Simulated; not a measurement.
# FeSiSe3: from a guess to a relaxed structure

Where does this trial cell of FeSiSe3 go when cell and atoms are let free?

Computed with an electronic-structure code (DFT PBE, scalar-relativistic, plane waves, PAW, unless a step's input says otherwise).

### 1 The starting structure

It takes space group Pm-3m (No. 221, cubic). Conventional cell: a = 4.144 Å, b = 4.144 Å, c = 4.144 Å, α = 90.00°, β = 90.00°, γ = 90.00°. Fe (site symmetry m-3m) is surrounded by 12 Se at 2.93 Å. Around Si (site symmetry m-3m) lie 6 Se at 2.07 Å. Se (site symmetry 4/mmm) has 2 Si at 2.07 Å and 4 Fe at 2.93 Å and 8 Se at 2.93 Å as nearest neighbours.

Structure file:

```xyz
5
Lattice="4.1440 0.0000 0.0000 0.0000 4.1440 0.0000 0.0000 0.0000 4.1440" Properties=species:S:1:pos:R:3 pbc="T T T"
Fe    2.0720    2.0720    2.0720
Si    0.0000    0.0000    0.0000
Se    2.0720    0.0000    0.0000
Se    0.0000    2.0720    0.0000
Se    0.0000    0.0000    2.0720
```

A structure generator made this guess: random cell by space group and Wyckoff sites (Pm-3m, No. 221). Lengths come from tabulated atomic sizes and are only a guess.

### 2 A first look at the guess

input.yaml reads:

```yaml
crystal:
  lattice:
    - [4.14400845, 0.0, 0.0]
    - [0.0, 4.14400845, 0.0]
    - [0.0, 0.0, 4.14400845]
  atoms:
    - { symbol: Fe, position: [0.5, 0.5, 0.5], spin: 4.0 }
    - { symbol: Si, position: [0.0, 0.0, 0.0] }
    - { symbol: Se, position: [0.5, 0.0, 0.0] }
    - { symbol: Se, position: [0.0, 0.5, 0.0] }
    - { symbol: Se, position: [0.0, 0.0, 0.5] }
basis:
  ecutwfc: 420
kpoints:
  mp_grid: { grid: [4, 4, 4] }
hamiltonian:
  xc: pbe
scf:
  occupations: { method: gaussian, width: 0.1 }
  lower_state_search: "off"
output:
  forces: true
  stress: true
  eigenvalues: true
  populations: true
magnetization:
  spin_polarized: true
```

Launch:

```console
> dft run input.yaml --threads 1 --pin off --max-ram 2048MiB --backend cpu --events-out ev --progress --plain --runs-dir out
```

Log, cut to the lines that bear on the results:

```text
Warning: RAYON_NUM_THREADS=1 ignored (pool sized by the plan → 1); use --threads N
[...]
Pseudopotentials: kind: paw
Pseudopotential: Fe, paw, valence charge 16, recommended cutoff 420 eV (normal), Fe.paw
Pseudopotential: Si, paw, valence charge 4, recommended cutoff 420 eV (normal), Si.paw
Pseudopotential: Se, paw, valence charge 16, recommended cutoff 420 eV (normal), Se.paw
Functional definition: PBE
[...]
Crystal: 5 atoms, lattice volume = 71.164 Å³
Basis set: ecut = 420 eV, 1357 PW (Γ), exchange–correlation on 60×60×60 points (8 copies of the dense FFT grid, shifted against one another)
Bands: 44, of which v1, the nominal top of the filled ones, is band 34 counted from 1 (33 counted from 0)
Symmetry: 48 space group operations
[...]
  atom   1  Fe     0.00000000     0.00000000     0.00000000
  atom   2  Si    -0.00000000    -0.00000000     0.00000000
  atom   3  Se     0.00000000    -0.00000000    -0.00000000
  atom   4  Se    -0.00000000     0.00000000     0.00000000
  atom   5  Se    -0.00000000     0.00000000    -0.00000000
[...]
--- Stress (GPa, compression-positive) ---
       67.020042      -0.000000       0.000000
        0.000000      67.020042       0.000000
        0.000000       0.000000      67.020042
  P = ⅓ Tr σ = 67.0200 GPa (670.200 kbar)
--- Band table (eV; the first three rows and the last of 20) ---
[...]
--- Löwdin populations: 5 sites ---
  site symbol       q [e]    m [muB]
     0     Fe     15.5034     3.0176
     1     Si      3.4773     0.0274
     2     Se     16.1110    -0.0043
     3     Se     16.1110    -0.0043
     4     Se     16.1110    -0.0043
  spilling = 0.010093 (of n_electrons = 68.000000)
```

Run time: 7.8 s. Hardware: 1 thread of Arm Neoverse V1, shared host; peak memory 0.36 GiB.

Site by site:

| atom | moment in the atom's sphere (μB) | Löwdin electrons |
| --- | --- | --- |
| Fe1 | 2.99 | 15.50 |
| Si2 | 0.01 | 3.48 |
| Se3 | 0.00 | 16.11 |
| Se4 | 0.00 | 16.11 |
| Se5 | 0.00 | 16.11 |

The Löwdin counts miss 0.69 of the 68 electrons, which the atomic orbitals do not span, so they are no charges.

The probe gives pressure 67.0 GPa, largest force 0.00 eV/Å, gap on this mesh none (metal). A guess like this is first relaxed loosely on the coarse mesh.

### 3 Rough relaxation on the coarse mesh

Edit input.yaml of step 2 so:

```diff
@@ -27 +27,6 @@
   spin_polarized: true
+relax:
+  adjacent_minimum: "off"
+  f_tol: 0.04
+  max_steps: 70
+  cell: { stress_tol: 0.4 }
```

Launch:

```console
> dft run input.yaml --threads 1 --pin off --max-ram 2048MiB --backend cpu --events-out ev --progress --plain --runs-dir out
```

Log:

```text
Warning: RAYON_NUM_THREADS=1 ignored (pool sized by the plan → 1); use --threads N
Engine: dft, aarch64-unknown-linux-gnu
[... 5 set-up lines as earlier in the session ...]
  parameter kappa = 0.804
  parameter beta = 0.06672455060314922
  exchange = pbe_x(kappa = kappa, mu = beta*pi^2/3)
  correlation = pbe_c(beta = beta)
Crystal: 5 atoms, lattice volume = 71.164 Å³
Basis set: ecut = 420 eV, 1357 PW (Γ), exchange–correlation on 60×60×60 points (8 copies of the dense FFT grid, shifted against one another)
Bands: 44, of which v1, the nominal top of the filled ones, is band 34 counted from 1 (33 counted from 0)
[... 1 set-up line as earlier in the session ...]
Space group: Pm-3m (ITA 221), of the structure as read, at distance tolerance 4.1e-5 Å
Magnetic group: BNS 221.92 (UNI 1594), of the structure as read, at distance tolerance 4.1e-5 Å
k-points: 10 of 64
Non-local potential: Fe, projectors of the file, l = 0: 3, l = 1: 2, l = 2: 3, l = 3: 1
Non-local potential: Si, projectors of the file, l = 0: 2, l = 1: 2, l = 2: 2
Non-local potential: Se, projectors of the file, l = 0: 2, l = 1: 2, l = 2: 3, l = 3: 1
PAW form: soft (Blöchl's): semilocal exchange-correlation on the pseudo side does not see the compensation charge
PAW one-centre angular grid: Fe, 590 points (default); XC on 64 Gauss nodes
PAW one-centre angular grid: Si, 110 points (default); XC on 64 Gauss nodes
PAW one-centre angular grid: Se, 590 points (default); XC on 64 Gauss nodes
Initial density: superposition of atomic densities (chi_scale 0.1, normalization cell, long waves kept (reshape's long-wave potential 0.00 eV rms))
Starting moments: Σ|m| = 4 μB on 1 of 5 sites
Initial wavefunctions: pseudopotential atomic-orbital guess
Functional: x = pbe(κ = 0.804, μ = 0.2195149727645171), c = pbe(β = 0.06672455060314922)
SCF iter   1: F=—  HF=-21518.997211 eV  |F-HF|=—  |Δ(HF+E_count)|=         —  Δρ=2.65e-1 (↑3.76e-2 ↓2.65e-1)  dr2=6.70e1  dr2_m=1.04e1  M=0.775 μB ∫|m|=1.122 μB  β_m=0.30  ethr=3.10e-3  ⟨swp⟩=6.5  Hψ=3624  notcnv=0  defer=6
preconditioner: auto → Resta (q_TF=auto, 2.708 Å⁻¹)  ε∞=5.4  [insulator: Δε(μ)=0.145 eV  Ē_g=11.442 eV  σ=0.100 eV  W_gap=0.59  n_scr=26 (ndim 8)  ℏωp=24.1 eV  f_vac=0.000  D(μ)=2.32/eV (n_scr^D=18)  ε∞_Penn≈5.4]
spin=Collinear: Resta preconditioning applied to the charge; magnetization (m = ρ↑ − ρ↓) channel mixes plain (no charge-response kernel on spin).
SCF iter   2: F=—  HF=-21521.770745 eV  |F-HF|=—  |Δ(HF+E_count)|=    2.77e0  Δρ=1.81e-1 (↑1.81e-1 ↓1.23e-1)  dr2=6.66e1  dr2_m=5.99e-1  M=3.721 μB ∫|m|=3.883 μB  β_m=0.30  ethr=3.10e-3  ⟨swp⟩=4.0  Hψ=2159  notcnv=0  defer=58
preconditioner: auto → Kerker (q_TF=auto, 2.708 Å⁻¹)  [metal: Δε(μ)=0.148 eV  Ē_g=11.626 eV  σ=0.100 eV  W_gap=0.49  n_scr=26 (ndim 8)  ℏωp=24.1 eV  f_vac=0.000  D(μ)=4.67/eV (n_scr^D=56)]
spin=Collinear: Kerker preconditioning applied to the charge; magnetization (m = ρ↑ − ρ↓) channel mixes plain (no charge-response kernel on spin).
SCF iter   3: F=—  HF=-21515.130514 eV  |F-HF|=—  |Δ(HF+E_count)|=    6.64e0  Δρ=6.77e-2 (↑3.62e-2 ↓6.77e-2)  dr2=7.67e0  dr2_m=2.51e-1  M=4.687 μB ∫|m|=4.702 μB  β_m=0.30  ethr=3.10e-3  ⟨swp⟩=3.6  Hψ=2073  notcnv=0  defer=57
Mixer restart at iter 3: flushing history
spin-set hold released at iteration 3 (the charge has settled, or the pull on large starting moments outlasts its swing): the magnetisation degrees of freedom join the quasi-Newton model from the next iteration; the mixer history was flushed
SCF iter   4: F=—  HF=-21515.121542 eV  |F-HF|=—  |Δ(HF+E_count)|=   8.97e-3  Δρ=1.33e-1 (↑2.23e-2 ↓1.33e-1)  dr2=1.40e1  dr2_m=3.18e0  M=1.978 μB ∫|m|=2.371 μB  β_m=0.18  ethr=3.10e-3  ⟨swp⟩=2.9  Hψ=1917  notcnv=0  defer=54  recentre
SCF iter   5: F=—  HF=-21514.626561 eV  |F-HF|=—  |Δ(HF+E_count)|=   4.95e-1  Δρ=2.30e-2 (↑2.30e-2 ↓2.27e-2)  dr2=1.41e0  dr2_m=7.66e-3  M=3.976 μB ∫|m|=3.986 μB  β_m=0.17  ethr=3.10e-3  ⟨swp⟩=2.5  Hψ=1256  notcnv=0  defer=58
SCF iter   6: F=—  HF=-21514.655933 eV  |F-HF|=—  |Δ(HF+E_count)|=   2.94e-2  Δρ=5.58e-2 (↑1.38e-2 ↓5.58e-2)  dr2=2.08e0  dr2_m=6.83e-1  M=2.743 μB ∫|m|=2.902 μB  β_m=0.17  ethr=2.07e-3  ⟨swp⟩=2.2  Hψ=1239  notcnv=0  defer=57
SCF iter   7: F=—  HF=-21514.674677 eV  |F-HF|=—  |Δ(HF+E_count)|=   1.87e-2  Δρ=5.36e-2 (↑1.02e-2 ↓5.36e-2)  dr2=2.16e0  dr2_m=5.56e-1  M=2.698 μB ∫|m|=2.872 μB  β_m=0.38  ethr=2.07e-3  ⟨swp⟩=2.0  Hψ=899  notcnv=0  defer=57
SCF iter   8: F=—  HF=-21514.589169 eV  |F-HF|=—  |Δ(HF+E_count)|=   8.55e-2  Δρ=4.09e-3 (↑4.09e-3 ↓3.91e-3)  dr2=5.88e-3  dr2_m=8.76e-3  M=3.146 μB ∫|m|=3.208 μB  β_m=0.41  ethr=2.07e-3  ⟨swp⟩=2.0  Hψ=1018  notcnv=0  defer=57
SCF iter   9: F=—  HF=-21514.594942 eV  |F-HF|=—  |Δ(HF+E_count)|=   5.77e-3  Δρ=3.87e-3 (↑1.93e-3 ↓3.87e-3)  dr2=2.47e-2  dr2_m=7.18e-4  M=3.132 μB ∫|m|=3.201 μB  β_m=0.41  ethr=8.65e-6  ⟨swp⟩=2.0  Hψ=1836  notcnv=0  defer=57
SCF iter  10: F=—  HF=-21514.594106 eV  |F-HF|=—  |Δ(HF+E_count)|=   8.35e-4  Δρ=5.44e-4 (↑3.80e-4 ↓5.44e-4)  dr2=2.64e-4  dr2_m=3.26e-5  M=3.049 μB ∫|m|=3.141 μB  β_m=0.45  ethr=8.65e-6  ⟨swp⟩=2.0  Hψ=930  notcnv=0  defer=57
SCF iter  11: F=—  HF=-21514.594183 eV  |F-HF|=—  |Δ(HF+E_count)|=   7.66e-5  Δρ=8.97e-4 (↑1.96e-4 ↓8.97e-4)  dr2=8.32e-4  dr2_m=1.12e-4  M=3.060 μB ∫|m|=3.150 μB  β_m=0.45  ethr=3.88e-7  ⟨swp⟩=2.0  Hψ=1483  notcnv=0  defer=57
SCF iter  12: F=—  HF=-21514.594186 eV  |F-HF|=—  |Δ(HF+E_count)|=   3.01e-6  Δρ=2.03e-4 (↑2.03e-4 ↓1.89e-4)  dr2=1.97e-5  dr2_m=1.32e-5  M=3.044 μB ∫|m|=3.140 μB  β_m=0.52  ethr=3.88e-7  ⟨swp⟩=2.0  Hψ=889  notcnv=0  defer=57
SCF iter  13: F=—  HF=-21514.594273 eV  |F-HF|=—  |Δ(HF+E_count)|=   8.75e-5  Δρ=1.73e-4 (↑7.34e-5 ↓1.73e-4)  dr2=1.32e-5  dr2_m=8.59e-6  M=3.046 μB ∫|m|=3.141 μB  β_m=0.76  ethr=2.89e-8  ⟨swp⟩=2.0  Hψ=1504  notcnv=0  defer=57
SCF iter  14: F=—  HF=-21514.594280 eV  |F-HF|=—  |Δ(HF+E_count)|=   6.28e-6  Δρ=1.71e-4 (↑4.11e-5 ↓1.71e-4)  dr2=2.21e-5  dr2_m=6.46e-6  M=3.045 μB ∫|m|=3.141 μB  β_m=0.68  ethr=1.94e-8  ⟨swp⟩=2.0  Hψ=1183  notcnv=0  defer=57
SCF iter  15: F=—  HF=-21514.594280 eV  |F-HF|=—  |Δ(HF+E_count)|=   3.72e-8  Δρ=5.44e-5 (↑1.45e-5 ↓5.44e-5)  dr2=2.52e-6  dr2_m=6.56e-7  M=3.044 μB ∫|m|=3.140 μB  β_m=0.68  ethr=1.94e-8  ⟨swp⟩=1.1  Hψ=828  notcnv=0  defer=57
SCF iter  16: F=-21514.594280 eV  HF=-21514.594280 eV  |F-HF|=4.23e-8  |Δ(HF+E_count)|=   2.20e-8  Δρ=1.01e-5 (↑3.22e-6 ↓1.01e-5)  dr2=7.38e-8  dr2_m=1.94e-8  M=3.043 μB ∫|m|=3.140 μB  ethr=1.47e-10  ⟨swp⟩=9.7  Hψ=4187  notcnv=0
SCF 1 converged in 16 iterations: F = -21514.594280 eV  dr2 = 7.38e-8
relax step   1: F+E_penalty+E_count = -21514.59427964 eV  Δ(F+E_penalty+E_count) = +0.000e0 eV  max|allowed force component| = 5.164e-29 eV/Å  Δτ_max = 0.0000 Å  P = +67.020 GPa  Ω = 71.164 Å³  (16 SCF iters, dr2 threshold 1.00e-7 eV, accepted)
[... from here on, the SCF cycles and remarks between the steps are left out ...]
relax step   2: F+E_penalty+E_count = -21517.93735593 eV  Δ(F+E_penalty+E_count) = -3.343e0 eV  max|allowed force component| = 4.081e-29 eV/Å  Δτ_max = 0.0000 Å  P = +34.209 GPa  Ω = 82.088 Å³  energy of the carried Pulay correction = -2.279e-3 eV  (13 SCF iters, dr2 threshold 5.00e-7 eV, accepted)
relax step   3: F+E_penalty+E_count = -21519.67006566 eV  Δ(F+E_penalty+E_count) = -1.733e0 eV  max|allowed force component| = 2.335e-29 eV/Å  Δτ_max = 0.0000 Å  P = +13.275 GPa  Ω = 94.310 Å³  energy of the carried Pulay correction = -4.476e-3 eV  (14 SCF iters, dr2 threshold 5.00e-7 eV, accepted)
relax step   4: F+E_penalty+E_count = -21520.14058383 eV  Δ(F+E_penalty+E_count) = -4.705e-1 eV  max|allowed force component| = 6.058e-29 eV/Å  Δτ_max = 0.0000 Å  P = +2.755 GPa  Ω = 104.113 Å³  energy of the carried Pulay correction = -6.020e-3 eV  (12 SCF iters, dr2 threshold 5.00e-7 eV, accepted)
relax step   5: F+E_penalty+E_count = -21520.16657641 eV  Δ(F+E_penalty+E_count) = -2.599e-2 eV  max|allowed force component| = 1.519e-29 eV/Å  Δτ_max = 0.0000 Å  P = -0.292 GPa  Ω = 107.632 Å³  energy of the carried Pulay correction = -6.535e-3 eV  (11 SCF iters, dr2 threshold 5.00e-7 eV, accepted)
relax step   6: F+E_penalty+E_count = -21520.31457845 eV  Δ(F+E_penalty+E_count) = -1.480e-1 eV  max|allowed force component| = 9.992e-30 eV/Å  Δτ_max = 0.0000 Å  P = +2.176 GPa  Ω = 107.632 Å³  stress off target by 2.18e0 GPa  SCF on the basis re-selected at this cell (its energy is not comparable with the rows above)  (15 SCF iters)
relax step   7: F+E_penalty+E_count = -21520.33726626 eV  Δ(F+E_penalty+E_count) = -2.269e-2 eV  max|allowed force component| = 1.672e-29 eV/Å  Δτ_max = 0.0000 Å  P = +0.621 GPa  Ω = 110.319 Å³  energy of the carried Pulay correction = -4.492e-4 eV  (10 SCF iters, dr2 threshold 5.00e-7 eV, accepted)
relax step   8: F+E_penalty+E_count = -21520.33933471 eV  Δ(F+E_penalty+E_count) = -2.068e-3 eV  max|allowed force component| = 1.320e-29 eV/Å  Δτ_max = 0.0000 Å  P = +0.044 GPa  Ω = 111.431 Å³  energy of the carried Pulay correction = -6.686e-4 eV  (10 SCF iters, dr2 threshold 5.00e-7 eV, accepted)
relax step   9: F+E_penalty+E_count = -21520.33991034 eV  Δ(F+E_penalty+E_count) = -5.756e-4 eV  max|allowed force component| = 6.692e-30 eV/Å  Δτ_max = 0.0000 Å  P = +0.033 GPa  Ω = 111.431 Å³  stress off target by 3.28e-2 GPa  SCF on the basis re-selected at this cell (its energy is not comparable with the rows above)  (9 SCF iters)
basis re-selected at this cell: Δ(F+E_penalty+E_count) = -5.756e-4 eV, ΔP = -0.012 GPa vs the last step (what re-selecting the basis moved, of the pressure what is left beyond the Pulay correction that the steps carried, after the strain that the cell walked since its last selection, with what the two solves' SCF thresholds leave and, on support functions, any second-order correction that the steps lacked; it is no measure of the basis error at this ecutwfc). The dense FFT grid was sized anew with the basis: this SCF ran on 36×36×36 points, the steps before it on 32×32×32, so part of this shift can come from that change (see relax.cell in the input reference). This SCF's stress stands 3.28e-2 GPa from its target on what of the cell is left free (relax.cell.stress_tol is 4.00e-1 GPa) and its largest allowed force component is 6.69e-30 eV/Å (relax.f_tol is 4.00e-2 eV/Å): within both
SCF converged after 9 iterations
Magnetization: 3.9472 μB (35.9736 up, 32.0264 down)
Absolute magnetization: 3.9617 μB (∫|ρ↑−ρ↓|, with the PAW one-centre terms)
Spin contamination: 0.1213 ħ² per cell (⟨S²⟩ above its minimum at these occupations)
Per-site moments (μB) at R_I (Å): [(3.5248500482222154, 1.4036028471390298), (-0.002486801688790363, 0.992497091304753), (0.08342375854976757, 0.992497091304753), (0.08342375854976725, 0.992497091304753), (0.08342375854976744, 0.992497091304753)]
Free energy (F): -21520.339910 eV
Harris-Foulkes:  -21520.339910 eV  (|F-HF|=2.22e-10)
Internal energy: -21520.298641 eV  (E = F + TS)
E sigma→0 (E₀):  -21520.319276 eV
Entropy (-TS):   -0.041269 eV (-8.254 meV/atom)
Fermi energy:    8.293665 eV
--- Per-component energies (eV) ---
  E_band       = -1503.537785
  E_kinetic    = 735.709334
  E_local      = -10085.322139  (includes V_loc(G=0)·N_el)
  E_nonlocal   = -1526.596518
  E_hartree    = 4757.812254
  E_xc         = -479.573138
  E_vxc        = -484.801463  (∫ρ·V_xc dr)
  E_paw        = -7621.251452  (= ΣΔE_a)
  E_vpaw       = 341.848996  (= ΣTr[D̂ρ^β])
  E_aug_tail   = -0.000800  (compensation charges beyond the density's cutoff)
  E_ewald      = -7301.076182
  E_smearing   = -0.041269  (= −TS)
  E_closure    = 0.000000  (closes the sum)
  Σ components = -21520.339910   (vs F -21520.339910, Δ=0.00e0)
--- Forces (eV/Å), atoms counted from 1 ---
  atom   1  Fe    -0.00000000    -0.00000000    -0.00000000
  atom   2  Si     0.00000000    -0.00000000    -0.00000000
  atom   3  Se     0.00000000     0.00000000    -0.00000000
  atom   4  Se    -0.00000000    -0.00000000     0.00000000
  atom   5  Se     0.00000000     0.00000000     0.00000000
  max |Σ_I F_I| component: 8.61e-30 eV/Å
--- Stress (GPa, compression-positive) ---
        0.032817       0.000000       0.000000
        0.000000       0.032817      -0.000000
        0.000000      -0.000000       0.032817
  P = ⅓ Tr σ = 0.0328 GPa (0.328 kbar)
--- Band table (eV; the first three rows and the last of 20) ---
  k-point 0 ↑: bands = ["-80.9990", "-47.0734", "-47.0734", "-47.0734", "-39.1843", "-39.1815", "-39.1815", "-39.1512", "-39.1512", "-39.1512", "-39.1469", "-39.1469", "-39.1469", "-39.0762", "-39.0762", "-39.0756", "-39.0756", "-39.0756", "-39.0742", "-6.6757", "-3.6755", "-3.6755", "2.1477", "2.1477", "2.1477", "4.1959", "5.0947", "5.0947", "5.0947", "5.5886", "5.5886", "7.4030", "7.4030", "7.4030", "7.4759", "7.4759", "7.4759", "8.3382", "13.0646", "13.0646", "13.0646", "14.3654", "14.3654", "15.6346"]
[... 3 lines left out ...]
--- Relaxed structure (7 steps of the walk, 7 accepted, 2 SCFs on fresh bases) ---
  F+E_penalty+E_count = -21520.33991034 eV   max|allowed force component| = 6.692e-30 eV/Å   (the final SCF, on the basis selected at the relaxed cell)
  cell:  # Å, volume = 111.4310 Å³
    - [4.812107109356378, 4.3669458400467874e-33, 6.419766481290786e-34]
    - [2.8262018845369983e-33, 4.812107109356378, 0.0]
    - [8.9876730738071e-34, 0.0, 4.812107109356378]
  atoms:
    - { symbol: Fe, position: [0.5, 0.5, 0.5] }
    - { symbol: Si, position: [-2.2511351703083897e-36, -9.682301807975919e-38, 5.988071415202681e-48] }
    - { symbol: Se, position: [0.5, -1.0650531988693871e-36, 4.236007041035164e-37] }
    - { symbol: Se, position: [1.694402816869248e-37, 0.5, -6.051438629617299e-38] }
    - { symbol: Se, position: [4.526476095321873e-36, 2.081694888717905e-36, 0.5] }
--- Löwdin populations: 5 sites ---
  site symbol       q [e]    m [muB]
     0     Fe     15.1371     3.5299
     1     Si      3.5776    -0.0029
     2     Se     16.2988     0.1406
     3     Se     16.2988     0.1406
     4     Se     16.2988     0.1406
  spilling = 0.005719 (of n_electrons = 68.000000)
```

It took 63 s on 1 thread of Arm Neoverse V1, shared host; peak memory 0.45 GiB.

The steps of the relaxation:

```
step  energy from step 1 (eV/cell)  largest force component (eV/Å)  pressure (GPa)  volume (Å³)
   1                        0.0000                          0.0000           67.02        71.16
   2                       -3.3431                          0.0000           34.21        82.09
   3                       -5.0758                          0.0000           13.27        94.31
   4                       -5.5463                          0.0000            2.75       104.11
   5                       -5.5723                          0.0000           -0.29       107.63
   6                       -5.7203                          0.0000            2.18       107.63
   7                       -5.7430                          0.0000            0.62       110.32
   8                       -5.7451                          0.0000            0.04       111.43
   9                       -5.7456                          0.0000            0.03       111.43
```

Step 1 is the start. Steps 6, 9 each repeat the geometry before them on a plane-wave basis chosen anew, so the energy can jump there without any move.

|  | before | after | change |
| --- | --- | --- | --- |
| a (Å) | 4.144 | 4.812 | +16.1 % |
| b (Å) | 4.144 | 4.812 | +16.1 % |
| c (Å) | 4.144 | 4.812 | +16.1 % |
| volume (Å³/atom) | 14.23 | 22.29 | +56.6 % |
| shortest distance (Å) | 2.072 | 2.406 | +16.1 % |
| space group (0.01 Å) | Pm-3m | Pm-3m | same |

Forces and stress were held to the start's 48 operations: a distortion of lower symmetry was not tested.

Site by site:

| atom | moment in the atom's sphere (μB) | Löwdin electrons |
| --- | --- | --- |
| Fe1 | 3.52 | 15.14 |
| Si2 | 0.00 | 3.58 |
| Se3 | 0.08 | 16.30 |
| Se4 | 0.08 | 16.30 |
| Se5 | 0.08 | 16.30 |

The Löwdin counts miss 0.39 of the 68 electrons, which the atomic orbitals do not span, so they are no charges.

(Continued in part 2 of 3.)
